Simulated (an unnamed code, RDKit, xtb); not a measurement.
**C4H6O4Si: ranking a sample of isomers**

A sample of isomers of C4H6O4Si is drawn. Aim: find which of them has the lowest free energy at 298.15 K, then its properties. The sample is small against all isomers, and the most stable one of this formula need not be in it.

The funnel: GFN2-xTB relaxations, single points with a density functional, relaxations at PBE0-D3(BJ)/def2-SVP, harmonic vibrations (at GFN2-xTB), and a last energy at a higher level. All values are calculated.

### 1 Drawing up candidates

Isomers were taken from a list of plausible structures; this is a sample, not all of them. That gives 7 candidates.

| label | SMILES | spin |
| --- | --- | --- |
| c069 | O=C[C@@H]1O[C@H](C(=O)O)[SiH2]1 | singlet |
| c131 | C[Si]1(C)OC(=O)C(=O)O1 | singlet |
| c245 | O=CC(=O)CC(=O)O[SiH3] | singlet |
| c366 | O=c1occ(OC[SiH3])o1 | singlet |
| c400 | O=C[C@@H]1COC(=O)O[SiH2]1 | singlet |
| c941 | CO[SiH2]C(=O)OC=C=O | singlet |
| c976 | C[SiH2]Oc1coc(=O)o1 | singlet |

Candidates are built by distance geometry, with a force field where one applies, in up to four conformers (letters a to d).

### 2 Search with GFN2-xTB

All 22 starts are relaxed the same way. One of them, c976b (taken from a list of plausible isomers, embedded by distance geometry and MMFF94), in full:

start.xyz

```xyz
15
c976b
C      3.130961     0.812949    -2.239186
C      0.241170    -0.676797     0.441675
C     -0.734668    -1.577140     0.519006
C     -0.820481    -0.515655     2.313192
O      0.995956    -0.452812    -0.633405
O     -1.409809    -1.585048     1.622769
O     -1.178966    -0.198294     3.456188
O      0.172079     0.108156     1.600945
Si     2.154289     0.769254    -0.643861
H      2.489285     0.964485    -3.091801
H      3.860857     1.607122    -2.204483
H      3.652418    -0.125969    -2.369228
H      1.469178     2.075100    -0.491520
H      3.048961     0.581675     0.504636
H     -0.982647    -2.333613    -0.266907
```

On the command line:

```
$ xtb start.xyz --gfn 2 --opt
```

What it wrote, shortened:

```text
* xtb version 6.7.1
[...]
          :  # basis functions                  48          :
[...]
          :  # electrons                        50          :
[...]
          :  Hamiltonian                  GFN2-xTB          :
[...]
          :  net charge                          0          :
          :  unpaired electrons                  0          :
[...]
   *** convergence criteria satisfied after 13 iterations ***
[...]
   *** GEOMETRY OPTIMIZATION CONVERGED AFTER 9 ITERATIONS ***
[...]
   *** convergence criteria satisfied after 3 iterations ***
[...]
         ::                     SUMMARY                     ::
         :::::::::::::::::::::::::::::::::::::::::::::::::::::
         :: total energy             -29.693007214802 Eh    ::
         :: gradient norm              0.000716892569 Eh/a0 ::
         :: HOMO-LUMO gap              4.878845356894 eV    ::
         ::.................................................::
         :: SCC energy               -29.955920708091 Eh    ::
         :: -> isotropic ES            0.087164390649 Eh    ::
         :: -> anisotropic ES          0.002219370859 Eh    ::
         :: -> anisotropic XC         -0.007404003291 Eh    ::
         :: -> dispersion             -0.010590050042 Eh    ::
         :: repulsion energy           0.262913493289 Eh    ::
         :: add. restraining           0.000000000000 Eh    ::
         :: total charge               0.000000000000 e     ::
         :::::::::::::::::::::::::::::::::::::::::::::::::::::
[...]
        25        2.0000           -0.4113195             -11.1926 (HOMO)
        26                         -0.2320252              -6.3137 (LUMO)
[...]
     #   Z          covCN         q      C6AA      α(0)
     1   6          3.651    -0.208    24.978     7.178
     2   6          2.960     0.258    22.663     7.808
     3   6          2.919     0.012    27.739     8.637
     4   6          2.841     0.475    19.110     7.164
     5   8          1.623    -0.336    19.662     5.985
     6   8          1.722    -0.224    17.706     5.681
     7   8          0.856    -0.373    21.142     6.165
     8   8          1.722    -0.274    18.538     5.813
     9  14          3.603     0.538    97.127    18.927
    10   1          0.925     0.055     2.256     2.349
    11   1          0.925     0.031     2.578     2.511
    12   1          0.925     0.055     2.255     2.348
    13   1          0.919    -0.054     4.204     3.207
    14   1          0.919    -0.054     4.202     3.206
[...]
molecular dipole:
                 x           y           z       tot (Debye)
 q only:        1.125       0.161      -1.639
   full:        1.006      -0.128      -1.887       5.446
molecular quadrupole (traceless):
[...]
          | TOTAL ENERGY              -29.693007214802 Eh   |
          | GRADIENT NORM               0.000716892569 Eh/α |
          | HOMO-LUMO GAP               4.878845356894 eV   |
           -------------------------------------------------
[...]
```

### 3 What the search left

22 of the 22 relaxations converged; 2 ended on a minimum already found. 20 distinct structures remain:

| label | start | SMILES after | spin | energy (kcal/mol) | note |
| --- | --- | --- | --- | --- | --- |
| c131a | drawn | C[Si]1(C)OC(=O)C(=O)O1 | singlet | 0.0 |  |
| c976b | drawn | C[SiH2]Oc1coc(=O)o1 | singlet | 6.6 |  |
| c976a | drawn | C[SiH2]Oc1coc(=O)o1 | singlet | 6.7 |  |
| c976c | drawn | C[SiH2]Oc1coc(=O)o1 | singlet | 9.9 |  |
| c400c | drawn | O=C[C@@H]1COC(=O)O[SiH2]1 | singlet | 18.0 |  |
| c400b | drawn | O=C[C@@H]1COC(=O)O[SiH2]1 | singlet | 18.1 |  |
| c941d | drawn | CO[SiH2]c1oc([O-])c[o+]1 | singlet | 36.5 | bonds changed |
| c941c | drawn | CO[SiH2]c1oc([O-])c[o+]1 | singlet | 37.1 | bonds changed |
| c245b | drawn | O=CC(=O)CC(=O)O[SiH3] | singlet | 42.7 |  |
| c245a | drawn | O=CC(=O)CC(=O)O[SiH3] | singlet | 42.7 |  |
| c245c | drawn | O=CC(=O)CC(=O)O[SiH3] | singlet | 44.7 |  |
| c366b | drawn | O=c1occ(OC[SiH3])o1 | singlet | 45.2 |  |
| c366a | drawn | O=c1occ(OC[SiH3])o1 | singlet | 46.0 |  |
| c366c | drawn | O=c1occ(OC[SiH3])o1 | singlet | 47.1 |  |
| c366d | drawn | O=c1occ(OC[SiH3])o1 | singlet | 47.6 |  |
| c941b | drawn | CO[SiH2]C(=O)OC=C=O | singlet | 58.1 |  |
| c941a | drawn | CO[SiH2]C(=O)OC=C=O | singlet | 58.9 |  |
| c069b | drawn | O=C[C@@H]1O[C@H](C(=O)O)[SiH2]1 | singlet | 84.2 |  |
| c069c | drawn | O=C[C@@H]1O[C@H](C(=O)O)[SiH2]1 | singlet | 87.5 |  |
| c069d | drawn | O=C[C@@H]1O[C@H](C(=O)O)[SiH2]1 | singlet | 90.4 |  |

### 4 Second filter: single points

A choice of the minima (the low ones first, few conformers of a pattern, up to a cap) and the lowest that fell apart get a single point at r2SCAN-D4/def2-SVP on the tight-binding geometry, and one at HF/STO-3G for comparison. The lowest singlets are also tried as triplets at the same geometry (label ending in t). Within 30 kcal/mol but not screened, among others: c976c. The first, c131a:

input.yaml

```yaml
basis:
  gaussian:
    orbitals: def2-SVP
crystal:
  periodic: [false, false, false]
  atoms:
    - symbol: C
      position_ang: [-0.984693, -0.872508, -1.179938]
    - symbol: C
      position_ang: [1.277306, 1.412798, -1.740778]
    - symbol: C
      position_ang: [0.720770, 0.532695, 1.922282]
    - symbol: C
      position_ang: [-0.392833, 1.571340, 1.678915]
    - symbol: O
      position_ang: [1.036410, -0.062428, 0.772515]
    - symbol: O
      position_ang: [1.229678, 0.290012, 2.971219]
    - symbol: O
      position_ang: [-0.892238, 2.264476, 2.508593]
    - symbol: O
      position_ang: [-0.721137, 1.581236, 0.387521]
    - symbol: Si
      position_ang: [0.151703, 0.491648, -0.535307]
    - symbol: H
      position_ang: [-1.575949, -1.322261, -0.384743]
    - symbol: H
      position_ang: [-1.670729, -0.479447, -1.923048]
    - symbol: H
      position_ang: [-0.407435, -1.660912, -1.651782]
    - symbol: H
      position_ang: [0.693043, 1.897470, -2.516084]
    - symbol: H
      position_ang: [1.961424, 0.725067, -2.227263]
    - symbol: H
      position_ang: [1.870805, 2.177451, -1.243439]
hamiltonian:
  xc: {name: r2SCAN}
  dispersion: d4
scf:
  lower_state_search: off
```

On the command line:

```
$ dft run input.yaml --threads 4 --pin off --max-ram 7830MiB --events-out events.jsonl --progress --plain --runs-dir runs
```

What it wrote, shortened:

```text
Warning: RAYON_NUM_THREADS=4 ignored (pool sized by the plan → 4); use --threads N
Functional definition: r2SCAN
  name "r2SCAN"
[...]
1748 factors; their error is unknown
[...]
mean field -20295.68920369 eV, -745.8528213234 hartree, gradient 2.4e-6 eV, S^2 0.000000; 0 other end points of the search recorded, 0 dependent functions left out
reference -20295.68921314 eV, -745.8528216706 hartree; 38, 38 occupied and 122, 122 virtual orbitals, 1748 factors
Total energy: -20295.79732025 eV, -745.8567945338 hartree
Checks for a lower state left out: stability, starts, cluster_reference, orbital_swaps, neighbouring_geometries, increment
```

It took 2.5 s on 4 threads of Arm Neoverse V1, shared host; peak memory 0.22 GiB.

Relative energies in kcal/mol, each column from its lowest structure that stays in one piece:

| label | SMILES | spin | GFN2-xTB | HF/STO-3G | r2SCAN-D4/def2-SVP |
| --- | --- | --- | --- | --- | --- |
| c131a | C[Si]1(C)OC(=O)C(=O)O1 | singlet | 0.0 | 0.0 | 0.0 |
| c400c | O=C[C@@H]1COC(=O)O[SiH2]1 | singlet | 18.0 | 51.3 | 59.1 |
| c400b | O=C[C@@H]1COC(=O)O[SiH2]1 | singlet | 18.1 | 51.4 | 59.5 |
| c976a | C[SiH2]Oc1coc(=O)o1 | singlet | 6.7 | 39.2 | 60.8 |
| c976b | C[SiH2]Oc1coc(=O)o1 | singlet | 6.6 | 38.2 | 60.8 |
| c131at | C[Si]1(C)OC(=O)C(=O)O1 | triplet | – | – | 79.9 |
| c400ct | O=C[C@@H]1COC(=O)O[SiH2]1 | triplet | – | – | 137.8 |

Measured from c131a, GFN2-xTB misplaces c976b by 54 kcal/mol against r2SCAN-D4/def2-SVP, so minima dropped on its energies alone could hide the lowest isomer.

### 5 Relaxing the best candidates

3 candidates are relaxed at PBE0-D3(BJ)/def2-SVP (chosen among the lowest in one piece, one conformer a pattern). The first, c131a:

input.yaml

```yaml
crystal:
  periodic: [false, false, false]
  atoms:
    - {symbol: C, position_ang: [-0.984693, -0.872508, -1.179938]}
    - {symbol: C, position_ang: [1.277306, 1.412798, -1.740778]}
    - {symbol: C, position_ang: [0.720770, 0.532695, 1.922282]}
    - {symbol: C, position_ang: [-0.392833, 1.571340, 1.678915]}
    - {symbol: O, position_ang: [1.036410, -0.062428, 0.772515]}
    - {symbol: O, position_ang: [1.229678, 0.290012, 2.971219]}
    - {symbol: O, position_ang: [-0.892238, 2.264476, 2.508593]}
    - {symbol: O, position_ang: [-0.721137, 1.581236, 0.387521]}
    - {symbol: Si, position_ang: [0.151703, 0.491648, -0.535307]}
    - {symbol: H, position_ang: [-1.575949, -1.322261, -0.384743]}
    - {symbol: H, position_ang: [-1.670729, -0.479447, -1.923048]}
    - {symbol: H, position_ang: [-0.407435, -1.660912, -1.651782]}
    - {symbol: H, position_ang: [0.693043, 1.897470, -2.516084]}
    - {symbol: H, position_ang: [1.961424, 0.725067, -2.227263]}
    - {symbol: H, position_ang: [1.870805, 2.177451, -1.243439]}
basis:
  gaussian:
    orbitals: def2-SVP
hamiltonian:
  xc: pbe0
  dispersion: d3bj
scf:
  lower_state_search: "off"
relax:
  f_tol: 0.006
```

On the command line:

```
$ dft run input.yaml --threads 4 --pin off --max-ram 7830MiB --events-out events.jsonl --progress --plain --runs-dir runs
```

What it wrote, shortened:

```text
Warning: RAYON_NUM_THREADS=4 ignored (pool sized by the plan → 4); use --threads N
[...]
Functional definition: PBE0
  name "PBE0"
[...]
1714 factors; integrals over basis functions are off by at most 3.5e-4 eV
[...]
mean field -20285.96766436 eV, -745.4955613426 hartree, gradient 2.0e-6 eV, S^2 0.000000; 0 other end points of the search recorded, 0 dependent functions left out
[...]
reference -20285.96769239 eV, -745.4955623727 hartree; 38, 38 occupied and 122, 122 virtual orbitals, 1714 factors
relax step   1: F+E_penalty+E_count = -20286.30659175 eV  Δ(F+E_penalty+E_count) = +0.000e0 eV  max|allowed force component| = 1.654e0 eV/Å  Δτ_max = 0.0000 Å  (17 SCF iters, accepted)
[...]
relax step   7: F+E_penalty+E_count = -20286.44102965 eV  Δ(F+E_penalty+E_count) = -2.052e-5 eV  max|allowed force component| = 9.881e-3 eV/Å  Δτ_max = 0.0026 Å  (13 SCF iters, accepted)
[...]
Atom 6 at    -0.876579     2.264869     2.554426 Å, force     0.000457    -0.000390     0.000092 eV/Å
Atom 7 at    -0.742678     1.606001     0.405623 Å, force     0.000509    -0.000189     0.001346 eV/Å
Atom 8 at     0.151370     0.492581    -0.532679 Å, force    -0.000047    -0.000001     0.000029 eV/Å
Atom 9 at    -1.538098    -1.289370    -0.413449 Å, force    -0.000136    -0.000106     0.000165 eV/Å
Atom 10 at    -1.621220    -0.417839    -1.969910 Å, force     0.000250    -0.000099     0.000019 eV/Å
Atom 11 at    -0.334850    -1.619070    -1.691210 Å, force     0.000023     0.000180     0.000133 eV/Å
Atom 12 at     0.621167     1.845781    -2.529191 Å, force    -0.000033    -0.000019     0.000272 eV/Å
Atom 13 at     1.908541     0.647432    -2.242838 Å, force    -0.000320     0.000076    -0.000096 eV/Å
Atom 14 at     1.836524     2.131577    -1.252308 Å, force     0.000241     0.000094     0.000149 eV/Å
Dipole moment:    -0.006947    -0.317976    -1.325069 e Å
Checks for a lower state left out: stability, starts, cluster_reference, orbital_swaps, neighbouring_geometries, increment
```

It took 23 s on 4 threads of Arm Neoverse V1, shared host; peak memory 0.45 GiB.

Energy change by step (eV): 0.0000, -0.1095, -0.0871, -0.1342, -0.1339, -0.1344, -0.1344, -0.1344.

After the run. Bond lengths: C3–C4 1.555 Å, C3–O5 1.348 Å, C3–O6 1.188 Å, C4–O7 1.188 Å, C4–O8 1.348 Å, C1–Si9 1.844 Å, C2–Si9 1.844 Å, O5–Si9 1.709 Å, O8–Si9 1.709 Å, C1–H10 1.100 Å, C1–H11 1.101 Å, C1–H12 1.101 Å, C2–H13 1.101 Å, C2–H14 1.101 Å, C2–H15 1.100 Å. Some angles: C3–C4–O7 124.4°, C3–C4–O8 110.4°, O7–C4–O8 125.2°, C4–C3–O5 110.4°, C4–C3–O6 124.4°, O5–C3–O6 125.2°, C3–O5–Si9 112.7°, C4–O8–Si9 112.7°, C1–Si9–C2 116.1°, C1–Si9–O5 111.2°.

### 6 The relaxed candidates

| label | spin | r2SCAN-D4/def2-SVP (kcal/mol) | PBE0-D3(BJ)/def2-SVP, relaxed (kcal/mol) | time |
| --- | --- | --- | --- | --- |
| c131a | singlet | 0.0 | 0.0 | 23 s |
| c400c | singlet | 59.1 | 56.2 | 48 s |
| c976a | singlet | 60.8 | 59.6 | 43 s |

c131a: Bond lengths: C3–C4 1.555 Å, C3–O5 1.348 Å, C3–O6 1.188 Å, C4–O7 1.188 Å, C4–O8 1.348 Å, C1–Si9 1.844 Å, C2–Si9 1.844 Å, O5–Si9 1.709 Å, O8–Si9 1.709 Å, C1–H10 1.100 Å, C1–H11 1.101 Å, C1–H12 1.101 Å, C2–H13 1.101 Å, C2–H14 1.101 Å, C2–H15 1.100 Å. Some angles: C3–C4–O7 124.4°, C3–C4–O8 110.4°, O7–C4–O8 125.2°, C4–C3–O5 110.4°, C4–C3–O6 124.4°, O5–C3–O6 125.2°, C3–O5–Si9 112.7°, C4–O8–Si9 112.7°, C1–Si9–C2 116.1°, C1–Si9–O5 111.2°.

c400c: Bond lengths: C1–C2 1.505 Å, C2–C3 1.527 Å, C1–O5 1.201 Å, C3–O6 1.420 Å, C4–O6 1.350 Å, C4–O7 1.187 Å, C4–O8 1.344 Å, C2–Si9 1.897 Å, O8–Si9 1.695 Å, C1–H10 1.121 Å, C2–H11 1.104 Å, C3–H12 1.104 Å, C3–H13 1.100 Å, Si9–H14 1.484 Å, Si9–H15 1.484 Å. Some angles: C1–C2–C3 113.8°, C1–C2–Si9 112.7°, C3–C2–Si9 104.9°, C2–C1–O5 123.5°, C2–C3–O6 112.3°, C3–O6–C4 121.2°, O6–C4–O7 121.5°, O6–C4–O8 114.9°, O7–C4–O8 123.6°, C4–O8–Si9 127.6°.

c976a: Bond lengths: C2–C3 1.339 Å, C2–O5 1.308 Å, C3–O6 1.385 Å, C4–O6 1.343 Å, C4–O7 1.185 Å, C2–O8 1.373 Å, C4–O8 1.372 Å, C1–Si9 1.859 Å, O5–Si9 1.715 Å, C1–H10 1.102 Å, C1–H11 1.100 Å, C1–H12 1.101 Å, Si9–H13 1.486 Å, Si9–H14 1.490 Å, C3–H15 1.083 Å. Some angles: C2–C3–O6 107.5°, C3–C2–O5 133.3°, C3–C2–O8 108.4°, O5–C2–O8 118.2°, C2–O5–Si9 127.2°, C3–O6–C4 108.7°, O6–C4–O7 127.3°, O6–C4–O8 107.5°, O7–C4–O8 125.2°, C2–O8–C4 107.8°.

### 7 Vibrations and thermal terms

The lowest few in one piece go on as finalists. In this search the thermal terms come from GFN2-xTB at its own nearest minimum. The first, c131a:

start.xyz

```xyz
15
c131a
C     -0.937246    -0.831426    -1.212669
C      1.230021     1.361105    -1.750317
C      0.724648     0.535663     1.953445
C     -0.397050     1.583663     1.707873
O      1.057401    -0.075925     0.799741
O      1.214173     0.311595     3.012124
O     -0.876579     2.264869     2.554426
O     -0.742678     1.606001     0.405623
Si     0.151370     0.492581    -0.532679
H     -1.538098    -1.289370    -0.413449
H     -1.621220    -0.417839    -1.969910
H     -0.334850    -1.619070    -1.691210
H      0.621167     1.845781    -2.529191
H      1.908541     0.647432    -2.242838
H      1.836524     2.131577    -1.252308
```

On the command line:

```
$ xtb start.xyz --gfn 2 --ohess tight
```

What it wrote, shortened:

```text
* xtb version 6.7.1
[...]
          :  # basis functions                  48          :
[...]
          :  # electrons                        50          :
[...]
          :  Hamiltonian                  GFN2-xTB          :
[...]
          :  net charge                          0          :
          :  unpaired electrons                  0          :
[...]
   *** convergence criteria satisfied after 13 iterations ***
[...]
   *** GEOMETRY OPTIMIZATION CONVERGED AFTER 7 ITERATIONS ***
[...]
   *** convergence criteria satisfied after 3 iterations ***
[...]
         ::                     SUMMARY                     ::
         :::::::::::::::::::::::::::::::::::::::::::::::::::::
         :: total energy             -29.703519226947 Eh    ::
         :: gradient norm              0.000356906525 Eh/a0 ::
         :: HOMO-LUMO gap              2.971968715935 eV    ::
         ::.................................................::
         :: SCC energy               -29.976215869181 Eh    ::
         :: -> isotropic ES            0.103380246617 Eh    ::
         :: -> anisotropic ES          0.000102938287 Eh    ::
         :: -> anisotropic XC         -0.004653123564 Eh    ::
         :: -> dispersion             -0.010950926267 Eh    ::
         :: repulsion energy           0.272696642234 Eh    ::
         :: add. restraining           0.000000000000 Eh    ::
         :: total charge              -0.000000000000 e     ::
         :::::::::::::::::::::::::::::::::::::::::::::::::::::
[...]
        25        2.0000           -0.4200816             -11.4310 (HOMO)
        26                         -0.3108638              -8.4590 (LUMO)
[...]
molecular dipole:
                 x           y           z       tot (Debye)
 q only:       -0.014      -0.633      -2.639
   full:       -0.014      -0.630      -2.624       6.859
molecular quadrupole (traceless):
[...]
          | TOTAL ENERGY              -29.703519226951 Eh   |
          | TOTAL ENTHALPY            -29.591593127047 Eh   |
          | TOTAL FREE ENERGY         -29.638977301893 Eh   |
          | GRADIENT NORM               0.000357140555 Eh/α |
[...]
```

### 8 Zero-point energy and free-energy terms

As xtb prints them, at 298.15 K, with its own treatment of low modes:

| label | SMILES | spin | lowest mode (cm⁻¹) | zero-point (kcal/mol) | G − E (kcal/mol) |
| --- | --- | --- | --- | --- | --- |
| c131a | C[Si]1(C)OC(=O)C(=O)O1 | singlet | 55 | 63.1 | 40.5 |
| c400c | O=C[C@@H]1COC(=O)O[SiH2]1 | singlet | 52 | 61.3 | 39.5 |
| c976a | C[SiH2]Oc1coc(=O)o1 | singlet | 43 | 60.6 | 38.3 |

### 9 Last filter: a higher level

Single points at CCSD(T)/def2-SVP + MP2/def2-TZVPP - MP2/def2-SVP on the refined geometries decide the order.

c131a, CCSD(T)/def2-SVP:

input.yaml

```yaml
crystal:
  periodic: [false, false, false]
  atoms:
    - {symbol: C, position_ang: [-0.937246, -0.831426, -1.212669]}
    - {symbol: C, position_ang: [1.230021, 1.361105, -1.750317]}
    - {symbol: C, position_ang: [0.724648, 0.535663, 1.953445]}
    - {symbol: C, position_ang: [-0.397050, 1.583663, 1.707873]}
    - {symbol: O, position_ang: [1.057401, -0.075925, 0.799741]}
    - {symbol: O, position_ang: [1.214173, 0.311595, 3.012124]}
    - {symbol: O, position_ang: [-0.876579, 2.264869, 2.554426]}
    - {symbol: O, position_ang: [-0.742678, 1.606001, 0.405623]}
    - {symbol: Si, position_ang: [0.151370, 0.492581, -0.532679]}
    - {symbol: H, position_ang: [-1.538098, -1.289370, -0.413449]}
    - {symbol: H, position_ang: [-1.621220, -0.417839, -1.969910]}
    - {symbol: H, position_ang: [-0.334850, -1.619070, -1.691210]}
    - {symbol: H, position_ang: [0.621167, 1.845781, -2.529191]}
    - {symbol: H, position_ang: [1.908541, 0.647432, -2.242838]}
    - {symbol: H, position_ang: [1.836524, 2.131577, -1.252308]}
basis:
  gaussian:
    orbitals: def2-SVP
correlation:
  method: ccsd_t
  frozen_orbitals: {C: 1, H: 0, Si: 5, O: 1}
```

On the command line:

```
$ dft run input.yaml --threads 4 --pin off --max-ram 7830MiB --events-out events.jsonl --progress --plain --runs-dir runs
```

What it wrote, shortened:

```text
Warning: RAYON_NUM_THREADS=4 ignored (pool sized by the plan → 4); use --threads N
Functional definition: HF
  name "HF"
[...]
1582 factors; integrals over basis functions are off by at most 1.2e-3 eV
[...]
mean field -20219.02840533 eV, -743.0355889463 hartree, gradient 2.2e-6 eV, S^2 0.000000; 0 other end points of the search recorded, 0 dependent functions left out
13 core orbitals not correlated: weight in the atoms' cores, before any rotation towards them, 1.000 or more for the frozen orbitals, at most 0.000 for the correlated occupied ones
reference -20219.02840533 eV, -743.0355889463 hartree; 25, 25 occupied and 122, 122 virtual orbitals, 1582 factors
second order -36.43986718 eV of doubles, -0.00000000 eV of singles
cycle   1  -36.37238569 eV  change    6.7e-2 eV  update   1.6e-1
[...]
cycle   9  -37.62097069 eV  change   -3.2e-5 eV  update   4.7e-5
perturbative correction -1.23841159 eV, -0.0455107866 hartree
Total energy: -20257.88778762 eV, -744.4636449055 hartree
```

Run time: 66 s. Hardware: 4 threads of Arm Neoverse V1, shared host; peak memory 1.8 GiB.

[end of part 1 of 2]
